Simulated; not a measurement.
# VAs: the cost of one run

Computed with an electronic-structure code (DFT PBE, scalar-relativistic, plane waves, PAW, unless a step's input says otherwise).

### Step 1. Starting point

It takes space group P4/mmm (No. 123, tetragonal). The conventional cell has a = 2.874 Å, b = 2.874 Å, c = 3.767 Å, α = 90.00°, β = 90.00°, γ = 90.00°. Around V (site symmetry 4/mmm) lie 8 As at 2.77 Å and 4 V at 2.87 Å. Around As (site symmetry 4/mmm) lie 8 V at 2.77 Å and 4 As at 2.87 Å.

As a file:

```
V As
1.0
     2.87421    0.00000    0.00000
     0.00000    2.87421    0.00000
     0.00000    0.00000    3.76726
V As
1 1
Direct
  0.50000 0.50000 0.50000
  0.00000 0.00000 0.00000
```

(A quick probe on a coarse mesh, which set the mesh and smearing, is not shown.)

### Step 3. A loose first relaxation

Input file input.yaml:

```yaml
crystal:
  lattice:
    - [2.8742074148, 0.0, 0.0]
    - [0.0, 2.8742074148, 0.0]
    - [0.0, 0.0, 3.7672647186]
  atoms:
    - { symbol: V, position: [0.5, 0.5, 0.5], spin: 1.13 }
    - { symbol: As, position: [0.0, 0.0, 0.0] }
basis:
  ecutwfc: 420
kpoints:
  mp_grid: { grid: [6, 6, 4] }
hamiltonian:
  xc: pbe
scf:
  occupations: { method: gaussian, width: 0.1 }
  lower_state_search: "off"
output:
  forces: true
  stress: true
  eigenvalues: true
  populations: true
magnetization:
  spin_polarized: true
relax:
  adjacent_minimum: "off"
  f_tol: 0.04
  max_steps: 70
  cell: { stress_tol: 0.4 }
```

Run with:

```bash
> dft run input.yaml --threads 1 --pin off --max-ram 2560MiB --backend cpu --events-out ev --progress --plain --runs-dir out
```

Q: Estimate wall time and peak memory on 1 thread of Arm Neoverse V2, shared host.

About 28 s, with a peak of 0.32 GiB.
